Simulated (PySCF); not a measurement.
**C₂H₇BF₂Si: core binding energies at several levels of theory**

Aim: compute the core binding energies of C₂H₇BF₂Si (`FB(F)CC[SiH3]`) at several levels, and see how far they spread and what each costs.

The runs use PySCF 2.14.0, with density-fitted response routines of our own; the level of theory stands in each step. All values are computed, except where a source is named. Atoms count from 0, in the outputs and in this text.

## (1) The starting structure

13 atoms, charge 0, multiplicity 1; geometry from: GFN2-xTB. The atoms were then displaced at random by about 0.01 Å, so the start is not that level's minimum.

Bonds of the start (Å): F0–B1 1.30, B1–F2 1.33, B1–C3 1.59, C3–C4 1.51, C4–Si5 1.91, C3–H6 1.09, C3–H7 1.11, C4–H8 1.07, C4–H9 1.09, Si5–H10 1.45, Si5–H11 1.48, Si5–H12 1.47.

## (2) Relaxing the molecule at PBE0-D3(BJ)/def2-SVP

What the job is given:

```
{"job": {"xc": "PBE0", "basis": "def2-SVP", "d3": "d3bj", "grid": 1, "shake": 0.01, "kind": "geom"}, "charge": 0, "multiplicity": 1}
F     -1.464240     1.644650    -0.579230
B     -1.719120     0.656010     0.230350
F     -2.726870     0.879780     1.065040
C     -0.888650    -0.698140     0.191350
C      0.367290    -0.672520    -0.641830
Si     1.702520     0.466720     0.117550
H     -0.693870    -1.029530     1.215140
H     -1.577860    -1.461040    -0.217390
H      0.131950    -0.323350    -1.621950
H      0.753900    -1.685020    -0.715930
H      2.877970     0.401680    -0.735560
H      2.046320    -0.043800     1.462590
H      1.196480     1.847670     0.219550
```

Run with:

```console
> OMP_NUM_THREADS=1 python probes_run.py task.json out
```

This one command runs all jobs of the session in turn.

The log of the run:

```text
step   0  E = -593.81816832  max force = 0.025456
step   1  E = -593.82187730  max force = 0.005170
step   2  E = -593.82241137  max force = 0.003239
step   3  E = -593.82257892  max force = 0.004003
step   4  E = -593.82270913  max force = 0.000880
step   5  E = -593.82276730  max force = 0.000643
step   6  E = -593.82282113  max force = 0.000939
step   7  E = -593.82284906  max force = 0.000623
step   8  E = -593.82286426  max force = 0.001328
step   9  E = -593.82285872  max force = 0.001609
step  10  E = -593.82288054  max force = 0.001069
step  11  E = -593.82289114  max force = 0.000722
step  12  E = -593.82289914  max force = 0.000606
step  13  E = -593.82290534  max force = 0.000559
step  14  E = -593.82291189  max force = 0.000560
step  15  E = -593.82291677  max force = 0.000542
step  16  E = -593.82292251  max force = 0.000496
step  17  E = -593.82292746  max force = 0.000473
step  18  E = -593.82292837  max force = 0.000338
optimisation converged
```

Wall time 1.9 min (1 thread of Arm Neoverse V1, shared host); peak memory 0.51 GiB.

The steps of the relaxation:

```
step  energy from step 0 (eV)  largest force component (eV/Å)
   0                   0.0000                          1.3090
   1                  -0.1009                          0.2659
   2                  -0.1155                          0.1666
   3                  -0.1200                          0.2058
   4                  -0.1236                          0.0453
   5                  -0.1251                          0.0331
   6                  -0.1266                          0.0483
   7                  -0.1274                          0.0320
   8                  -0.1278                          0.0683
   9                  -0.1276                          0.0827
  10                  -0.1282                          0.0550
  11                  -0.1285                          0.0371
  12                  -0.1287                          0.0312
  13                  -0.1289                          0.0287
  14                  -0.1291                          0.0288
  15                  -0.1292                          0.0279
  16                  -0.1294                          0.0255
  17                  -0.1295                          0.0243
  18                  -0.1295                          0.0174
```

Distances of close pairs at the start and the end, largest changes first:

```
   bond  before (Å)  after (Å)  change (Å)
Si5–H10       1.454      1.494      +0.041
  C4–H8       1.067      1.103      +0.036
  B1–C3       1.589      1.562      -0.027
 C4–Si5       1.912      1.888      -0.024
  C3–C4       1.507      1.531      +0.024
Si5–H12       1.474      1.497      +0.023
  F0–B1       1.303      1.322      +0.019
Si5–H11       1.479      1.497      +0.017
```

The end geometry stands in the next job.

```
                         at the end point                value
  point group (found at 0.08 Å tolerance)                   C1
rotational constants (GHz, main isotopes)  4.811, 1.394, 1.341
                        dipole moment (D)                 1.79
```

## (3) Core-electron binding energies: SCAN, X2C

What the job is given:

```
{"job": {"kind": "xps"}, "charge": 0, "multiplicity": 1}
F     -1.555759     1.756764    -0.456465
B     -1.629210     0.804668     0.457529
F     -2.341616     1.082333     1.535215
C     -0.964232    -0.593686     0.248242
C      0.220773    -0.620396    -0.720971
Si     1.765604     0.220458    -0.033907
H     -0.706079    -1.022103     1.231508
H     -1.785778    -1.237524    -0.126196
H     -0.044266    -0.119199    -1.667102
H      0.490641    -1.655912    -0.987600
H      2.864165     0.238381    -1.046840
H      2.242842    -0.501213     1.187317
H      1.444335     1.628517     0.361072
```

With the program's defaults for keys left out, this is: delta-SCF UKS SCAN, pcX-2 on the ionised atom, pcseg-1 elsewhere, spin-free X2C.

The log of the run:

```text
ground state, core basis on atom 0 (F), 154 functions
  cycle   1  E = -595.12495283  |g| = 7.55e-01
  cycle   2  E = -594.98264227  |g| = 1.22e+00
  cycle   3  E = -595.22430743  |g| = 1.05e-01
  cycle   4  E = -595.22614299  |g| = 4.43e-02
  cycle   5  E = -595.22651230  |g| = 9.98e-03
  cycle   6  E = -595.22652540  |g| = 6.17e-03
  cycle   7  E = -595.22653246  |g| = 1.41e-03
  cycle   8  E = -595.22653134  |g| = 6.08e-04
  cycle   9  E = -595.22653184  |g| = 5.13e-05
  E(ground) = -595.25572903 Eh
hole in F 1s of atom 0
  cycle   1  E = -568.85549759  |g| = 2.58e+00
  cycle   2  E = -568.83234725  |g| = 2.10e+00
  cycle   3  E = -569.68114923  |g| = 4.08e-01
  cycle   4  E = -569.68307743  |g| = 3.89e-01
  cycle   5  E = -569.73187586  |g| = 4.50e-02
  cycle   6  E = -569.73241355  |g| = 2.54e-02
  cycle   7  E = -569.73275912  |g| = 3.53e-03
  cycle   8  E = -569.73276518  |g| = 2.02e-03
  cycle   9  E = -569.73276649  |g| = 6.14e-04
  cycle  10  E = -569.73276639  |g| = 2.52e-04
  E(ion) = -569.76967932 Eh   <S^2> = 0.7566   hole on atom = 1.000   binding energy = 693.511 eV
ground state, core basis on atom 1 (B), 154 functions
  cycle   1  E = -595.18218623  |g| = 1.18e-01
  cycle   2  E = -595.17861541  |g| = 1.87e-01
  cycle   3  E = -595.18402894  |g| = 1.27e-02
  cycle   4  E = -595.18403991  |g| = 1.01e-02
  cycle   5  E = -595.18405809  |g| = 1.73e-03
  cycle   6  E = -595.18405795  |g| = 3.42e-04
  E(ground) = -595.21216447 Eh
hole in B 1s of atom 1
  cycle   1  E = -587.47718002  |g| = 1.17e+00
  cycle   2  E = -585.44278588  |g| = 1.93e+00
  cycle   3  E = -587.70819277  |g| = 4.42e-01
  cycle   4  E = -587.84477943  |g| = 1.03e-01
  cycle   5  E = -587.84790850  |g| = 8.16e-02
  cycle   6  E = -587.85062829  |g| = 3.61e-02
  cycle   7  E = -587.85109391  |g| = 1.60e-02
  cycle   8  E = -587.85119595  |g| = 5.62e-03
  cycle   9  E = -587.85121476  |g| = 2.82e-03
  cycle  10  E = -587.85121863  |g| = 2.54e-03
  cycle  11  E = -587.85122215  |g| = 6.96e-04
  cycle  12  E = -587.85122244  |g| = 3.14e-04
  E(ion) = -587.88267687 Eh   <S^2> = 0.8006   hole on atom = 1.000   binding energy = 199.446 eV
ground state, core basis on atom 3 (C), 154 functions
  cycle   1  E = -595.18260919  |g| = 5.88e-02
  cycle   2  E = -595.18254049  |g| = 2.94e-02
  cycle   3  E = -595.18255665  |g| = 2.78e-02
  cycle   4  E = -595.18268049  |g| = 2.96e-03
  cycle   5  E = -595.18268386  |g| = 4.48e-04
  E(ground) = -595.20870442 Eh
hole in C 1s of atom 3
  cycle   1  E = -583.93042043  |g| = 1.51e+00
  cycle   2  E = -583.27779580  |g| = 1.81e+00
  cycle   3  E = -584.43963879  |g| = 3.73e-01
  cycle   4  E = -584.47598228  |g| = 2.29e-01
  cycle   5  E = -584.49174405  |g| = 4.85e-02
  cycle   6  E = -584.49250902  |g| = 7.63e-03
  cycle   7  E = -584.49254442  |g| = 3.57e-03
  cycle   8  E = -584.49255462  |g| = 1.83e-03
  cycle   9  E = -584.49255567  |g| = 1.42e-03
  cycle  10  E = -584.49255575  |g| = 5.02e-04
  cycle  11  E = -584.49255577  |g| = 1.66e-04
  E(ion) = -584.51810191 Eh   <S^2> = 0.7689   hole on atom = 1.000   binding energy = 290.906 eV
ground state, core basis on atom 4 (C), 154 functions
  cycle   1  E = -595.18339024  |g| = 5.82e-02
  cycle   2  E = -595.18334694  |g| = 2.26e-02
  cycle   3  E = -595.18336148  |g| = 2.12e-02
  cycle   4  E = -595.18347265  |g| = 2.45e-03
  cycle   5  E = -595.18347097  |g| = 4.13e-04
  E(ground) = -595.20938152 Eh
hole in C 1s of atom 4
  cycle   1  E = -583.93173034  |g| = 1.51e+00
  cycle   2  E = -583.22065451  |g| = 1.85e+00
  cycle   3  E = -584.46083251  |g| = 3.33e-01
  cycle   4  E = -584.50143199  |g| = 1.22e-01
  cycle   5  E = -584.50493346  |g| = 6.74e-02
  cycle   6  E = -584.50635863  |g| = 1.17e-02
  cycle   7  E = -584.50640050  |g| = 8.00e-03
  cycle   8  E = -584.50642141  |g| = 2.60e-03
  cycle   9  E = -584.50642607  |g| = 1.12e-03
  cycle  10  E = -584.50642710  |g| = 5.75e-04
  cycle  11  E = -584.50642741  |g| = 1.06e-04
  E(ion) = -584.53138152 Eh   <S^2> = 0.7692   hole on atom = 1.000   binding energy = 290.563 eV
ground state, core basis on atom 5 (Si), 165 functions
  cycle   1  E = -595.27636292  |g| = 2.87e-01
  cycle   2  E = -595.27642557  |g| = 3.46e-02
  cycle   3  E = -595.27640541  |g| = 2.65e-02
  cycle   4  E = -595.27651592  |g| = 7.56e-03
  cycle   5  E = -595.27652949  |g| = 1.22e-03
  cycle   6  E = -595.27653029  |g| = 2.62e-04
  E(ground) = -595.26074619 Eh
hole in Si 1s of atom 5
  cycle   1  E = -526.35469194  |g| = 4.35e+00
  cycle   2  E = -526.65859553  |g| = 2.03e+00
  cycle   3  E = -527.22162272  |g| = 5.80e-01
  cycle   4  E = -527.38583186  |g| = 2.09e-01
  cycle   5  E = -527.40907737  |g| = 6.49e-02
  cycle   6  E = -527.41089204  |g| = 2.72e-02
  cycle   7  E = -527.41122301  |g| = 1.03e-02
  cycle   8  E = -527.41125520  |g| = 4.69e-03
  cycle   9  E = -527.41126236  |g| = 1.16e-03
  cycle  10  E = -527.41126184  |g| = 3.51e-04
  E(ion) = -527.40357577 Eh   <S^2> = 0.7524   hole on atom = 1.000   binding energy = 1846.488 eV
hole in Si 2p of atom 5
  cycle   1  E = -591.01358035  |g| = 1.23e+00
  cycle   2  E = -590.99218219  |g| = 9.98e-01
  cycle   3  E = -591.31672184  |g| = 1.74e-01
  cycle   4  E = -591.33225153  |g| = 7.27e-02
  cycle   5  E = -591.33467346  |g| = 2.98e-02
  cycle   6  E = -591.33513510  |g| = 7.35e-03
  cycle   7  E = -591.33515184  |g| = 4.17e-03
  cycle   8  E = -591.33515783  |g| = 1.02e-03
  cycle   9  E = -591.33515849  |g| = 3.12e-04
  E(ion) = -591.33096969 Eh   <S^2> = 0.7523   hole on atom = 1.002   binding energy = 106.935 eV
  2p3/2 = 106.735 eV   2p1/2 = 107.358 eV
```

Wall time 45 s (1 thread of Arm Neoverse V1, shared host); peak memory 0.67 GiB.

The holes in one table. −ε is the ground-state orbital energy:

```
       hole  stands for               environment  ΔSCF (eV; 2p as the shell's mean)  −ε (eV)   ⟨S²⟩
  F1s on F0      F0, F2      fluorine bonded to B                             693.51    667.2  0.757
  B1s on B1          B1    boron bonded to C, 2 F                             199.45    182.8  0.801
  C1s on C3          C3       sp3 CH2 bonded to B                             290.91    273.8  0.769
  C1s on C4          C4      sp3 CH2 bonded to Si                             290.56    273.8  0.769
Si1s on Si5         Si5  silicon bonded to C, 3 H                            1846.49   1793.3  0.752
Si2p on Si5         Si5  silicon bonded to C, 3 H                             106.94     96.1  0.752
```

Each hole run stands for the others of its class of like atoms.

With the spin-orbit splitting: Si5 2p3/2 106.74, 2p1/2 107.36 eV. The table gives each 2p level as the mean over the whole 2p shell (two parts 2p3/2, one part 2p1/2), which differs a little from the single hole in the log.

## (4) X-ray photoelectron lines: B3LYP, X2C

The job, as its differences from that of step 3:

```diff
@@ -1,2 +1,2 @@
-{"job": {"kind": "xps"}, "charge": 0, "multiplicity": 1}
+{"job": {"kind": "xps", "xc": "B3LYP"}, "charge": 0, "multiplicity": 1}
 F     -1.555759     1.756764    -0.456465
```

Level: delta-SCF UKS B3LYP, pcX-2 on the ionised atom, pcseg-1 elsewhere, spin-free X2C.

The log of the run:

```text
ground state, core basis on atom 0 (F), 154 functions
  cycle   1  E = -595.28125906  |g| = 6.85e-01
  cycle   2  E = -595.19811094  |g| = 1.02e+00
  cycle   3  E = -595.36268852  |g| = 6.57e-02
  cycle   4  E = -595.36334092  |g| = 3.38e-02
  cycle   5  E = -595.36356861  |g| = 5.49e-03
  cycle   6  E = -595.36356921  |g| = 2.66e-03
  cycle   7  E = -595.36357173  |g| = 3.17e-04
  E(ground) = -595.36335940 Eh
hole in F 1s of atom 0
  cycle   1  E = -569.00206486  |g| = 2.60e+00
  cycle   2  E = -569.07550166  |g| = 2.06e+00
  cycle   3  E = -569.86015551  |g| = 3.17e-01
  cycle   4  E = -569.86397840  |g| = 2.70e-01
  cycle   5  E = -569.88748549  |g| = 2.12e-02
  cycle   6  E = -569.88760954  |g| = 1.14e-02
  cycle   7  E = -569.88767589  |g| = 9.97e-04
  cycle   8  E = -569.88767638  |g| = 4.89e-04
  E(ion) = -569.88768757 Eh   <S^2> = 0.7543   hole on atom = 1.000   binding energy = 693.228 eV
ground state, core basis on atom 1 (B), 154 functions
  cycle   1  E = -595.31647001  |g| = 7.48e-02
  cycle   2  E = -595.31554859  |g| = 1.03e-01
  cycle   3  E = -595.31719379  |g| = 7.65e-03
  cycle   4  E = -595.31719932  |g| = 4.47e-03
  cycle   5  E = -595.31720287  |g| = 7.59e-04
  cycle   6  E = -595.31720284  |g| = 1.33e-04
  E(ground) = -595.31673442 Eh
hole in B 1s of atom 1
  cycle   1  E = -587.59635926  |g| = 1.17e+00
  cycle   2  E = -585.72377257  |g| = 1.84e+00
  cycle   3  E = -587.83391411  |g| = 4.42e-01
  cycle   4  E = -587.96480946  |g| = 1.00e-01
  cycle   5  E = -587.96962966  |g| = 6.59e-02
  cycle   6  E = -587.97169709  |g| = 2.10e-02
  cycle   7  E = -587.97187061  |g| = 9.42e-03
  cycle   8  E = -587.97190641  |g| = 3.24e-03
  cycle   9  E = -587.97191442  |g| = 1.35e-03
  cycle  10  E = -587.97191643  |g| = 8.78e-04
  cycle  11  E = -587.97191669  |g| = 2.30e-04
  E(ion) = -587.97150037 Eh   <S^2> = 0.7657   hole on atom = 1.000   binding energy = 199.874 eV
ground state, core basis on atom 3 (C), 154 functions
  cycle   1  E = -595.31291624  |g| = 4.70e-02
  cycle   2  E = -595.31279749  |g| = 3.63e-02
  cycle   3  E = -595.31298699  |g| = 1.74e-02
  cycle   4  E = -595.31303787  |g| = 1.70e-03
  cycle   5  E = -595.31303898  |g| = 2.48e-04
  E(ground) = -595.31264841 Eh
hole in C 1s of atom 3
  cycle   1  E = -584.06462700  |g| = 1.52e+00
  cycle   2  E = -583.56680034  |g| = 1.73e+00
  cycle   3  E = -584.58678999  |g| = 2.93e-01
  cycle   4  E = -584.61294189  |g| = 1.49e-01
  cycle   5  E = -584.61968440  |g| = 2.80e-02
  cycle   6  E = -584.61997535  |g| = 3.22e-03
  cycle   7  E = -584.61998211  |g| = 1.33e-03
  cycle   8  E = -584.61998485  |g| = 1.11e-03
  cycle   9  E = -584.61998428  |g| = 3.13e-04
  E(ion) = -584.61968106 Eh   <S^2> = 0.7594   hole on atom = 1.000   binding energy = 290.970 eV
ground state, core basis on atom 4 (C), 154 functions
  cycle   1  E = -595.31330448  |g| = 4.19e-02
  cycle   2  E = -595.31328301  |g| = 1.56e-02
  cycle   3  E = -595.31329082  |g| = 1.46e-02
  cycle   4  E = -595.31334182  |g| = 6.98e-04
  cycle   5  E = -595.31334248  |g| = 1.87e-04
  E(ground) = -595.31306438 Eh
hole in C 1s of atom 4
  cycle   1  E = -584.06695931  |g| = 1.52e+00
  cycle   2  E = -583.50577958  |g| = 1.77e+00
  cycle   3  E = -584.60449824  |g| = 2.66e-01
  cycle   4  E = -584.63212407  |g| = 6.80e-02
  cycle   5  E = -584.63341543  |g| = 3.53e-02
  cycle   6  E = -584.63381892  |g| = 5.17e-03
  cycle   7  E = -584.63383002  |g| = 2.38e-03
  cycle   8  E = -584.63383322  |g| = 9.57e-04
  cycle   9  E = -584.63383377  |g| = 4.88e-04
  E(ion) = -584.63362949 Eh   <S^2> = 0.7601   hole on atom = 1.000   binding energy = 290.602 eV
ground state, core basis on atom 5 (Si), 165 functions
  cycle   1  E = -595.37941594  |g| = 1.64e-01
  cycle   2  E = -595.37950537  |g| = 3.55e-02
  cycle   3  E = -595.37954539  |g| = 2.12e-02
  cycle   4  E = -595.37961324  |g| = 6.08e-03
  cycle   5  E = -595.37962131  |g| = 6.41e-04
  cycle   6  E = -595.37962176  |g| = 1.52e-04
  E(ground) = -595.37926391 Eh
hole in Si 1s of atom 5
  cycle   1  E = -526.49574178  |g| = 4.39e+00
  cycle   2  E = -526.92370564  |g| = 1.95e+00
  cycle   3  E = -527.45172144  |g| = 4.90e-01
  cycle   4  E = -527.55450544  |g| = 1.69e-01
  cycle   5  E = -527.56991660  |g| = 4.52e-02
  cycle   6  E = -527.57097701  |g| = 8.70e-03
  cycle   7  E = -527.57101074  |g| = 3.11e-03
  cycle   8  E = -527.57101589  |g| = 7.74e-04
  cycle   9  E = -527.57101591  |g| = 2.09e-04
  E(ion) = -527.57062404 Eh   <S^2> = 0.7518   hole on atom = 1.000   binding energy = 1845.167 eV
hole in Si 2p of atom 5
  cycle   1  E = -591.12406851  |g| = 1.22e+00
  cycle   2  E = -591.18096119  |g| = 9.32e-01
  cycle   3  E = -591.44081733  |g| = 1.19e-01
  cycle   4  E = -591.44793155  |g| = 5.50e-02
  cycle   5  E = -591.44936549  |g| = 1.90e-02
  cycle   6  E = -591.44955956  |g| = 2.60e-03
  cycle   7  E = -591.44956273  |g| = 1.11e-03
  cycle   8  E = -591.44956318  |g| = 4.43e-04
  E(ion) = -591.44918768 Eh   <S^2> = 0.7524   hole on atom = 1.002   binding energy = 106.943 eV
  2p3/2 = 106.746 eV   2p1/2 = 107.365 eV
```

Wall time 51 s (1 thread of Arm Neoverse V1, shared host); peak memory 0.69 GiB.

The holes in one table. −ε is the ground-state orbital energy:

```
       hole  stands for               environment  ΔSCF (eV; 2p as the shell's mean)  −ε (eV)   ⟨S²⟩
  F1s on F0      F0, F2      fluorine bonded to B                             693.23    672.6  0.754
  B1s on B1          B1    boron bonded to C, 2 F                             199.87    186.4  0.766
  C1s on C3          C3       sp3 CH2 bonded to B                             290.97    277.2  0.759
  C1s on C4          C4      sp3 CH2 bonded to Si                             290.60    277.1  0.760
Si1s on Si5         Si5  silicon bonded to C, 3 H                            1845.17   1802.8  0.752
Si2p on Si5         Si5  silicon bonded to C, 3 H                             106.95     98.7  0.752
```

Each hole run stands for the others of its class of like atoms.

With the spin-orbit splitting: Si5 2p3/2 106.75, 2p1/2 107.37 eV. The table gives each 2p level as the mean over the whole 2p shell (two parts 2p3/2, one part 2p1/2), which differs a little from the single hole in the log.

(Continued in part 2 of 4.)
